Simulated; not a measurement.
# CdPd: pressure up to the limit of the methods

An exercise on one series of results from a longer session: the logs are not shown, and one member is left open.

Computed with an electronic-structure code (DFT PBE, with the methods named in each step, unless a step's input says otherwise).

### Starting point

It takes space group P4/mmm (No. 123, tetragonal). The conventional cell has a = 3.012 Å, b = 3.012 Å, c = 3.668 Å, α = 90.00°, β = 90.00°, γ = 90.00°. Cd (site symmetry 4/mmm) has 8 Pd at 2.81 Å and 4 Cd at 3.01 Å as nearest neighbours. Pd (site symmetry 4/mmm) is surrounded by 8 Cd at 2.81 Å and 4 Pd at 3.01 Å.

As a file:

```cif
data_structure
_symmetry_space_group_name_H-M 'P4/mmm'
_symmetry_Int_Tables_number 123
_cell_length_a 3.0122
_cell_length_b 3.0122
_cell_length_c 3.6683
_cell_angle_alpha 90.000
_cell_angle_beta 90.000
_cell_angle_gamma 90.000
_cell_volume 33.28
loop_
_atom_site_label
_atom_site_type_symbol
_atom_site_symmetry_multiplicity
_atom_site_Wyckoff_symbol
_atom_site_fract_x
_atom_site_fract_y
_atom_site_fract_z
_atom_site_occupancy
Cd1 Cd 1 a 0.00000 0.00000 0.00000 1
Pd1 Pd 1 d 0.50000 0.50000 0.50000 1
```

The file gives the conventional cell by its symmetry; the runs use the cell typed in the input.

Whether this phase is the stable one at these pressures isn't tested.

Atoms are numbered in the order of the input: Cd1, Pd2.

The first run:

Input file input.yaml:

```yaml
crystal:
  lattice:
    - [3.0121724467, 0.0, 0.0]
    - [0.0, 3.0121724467, 0.0]
    - [0.0, 0.0, 3.6682892988]
  atoms:
    - { symbol: Cd, position: [0.0, 0.0, 0.0] }
    - { symbol: Pd, position: [0.5, 0.5, 0.5] }
kpoints:
  mp_grid: { grid: [12, 12, 10] }
  band_path:
    path:
      - [0.0, 0.0, 0.0]
      - [0.0, 0.5, 0.0]
      - [0.5, 0.5, 0.0]
      - [0.0, 0.0, 0.0]
      - [0.0, 0.0, 0.5]
      - [0.0, 0.5, 0.5]
      - [0.5, 0.5, 0.5]
      - [0.0, 0.0, 0.5]
      - [0.0, 0.5, 0.0]
    npoints: 14
scf:
  occupations: { method: fermi_dirac, width: 0.05 }
hamiltonian:
  xc: pbe
  pseudopotentials: { kind: all_electron, lapw: { basis_error: 0.001 } }
output:
  forces: true
  stress: true
  eigenvalues: true
  populations: true
```

Run with:

```bash
$ dft run input.yaml --threads 1 --pin off --max-ram 2048MiB --backend cpu --events-out ev --progress --plain --runs-dir out
```

Steps of the session up to this table: The reference volume, LAPW; Volume scaled by 1, crystal datasets; Volume scaled by 0.75, LAPW; Volume scaled by 0.7, LAPW; Volume scaled by 0.45, LAPW.

One table of the session follows, with a row left open; its other results are not shown here.

```
          method  volume over the first  volume (Å³/atom)  pressure (GPa)
            LAPW                      1            16.642            6.07
            LAPW                   0.75            12.481           93.08
            LAPW                    0.7            11.649          134.67
            LAPW                   0.45             7.489          874.45
             PAW                      1                 ?               ?
             PAW                   0.75            12.481           93.05
             PAW                    0.7            11.649          134.57
             PAW                   0.45             7.489          874.46
crystal datasets                      1            16.642            6.07
```

**Question.** Estimate the row for PAW, 1.

As computed: volume (Å³/atom): 16.642; pressure (GPa): 6.12.

Caveats from the session: Warnings in the runs' records: gradients without spin orbit, crystal datasets made.

Timing: 13 timed runs behind this (inputs of 2 atoms) took 5 to 67 s of wall time each (median 14 s), on one thread of AMD EPYC 7B13 (Zen 3). The hosts were shared, and the program was a development build.
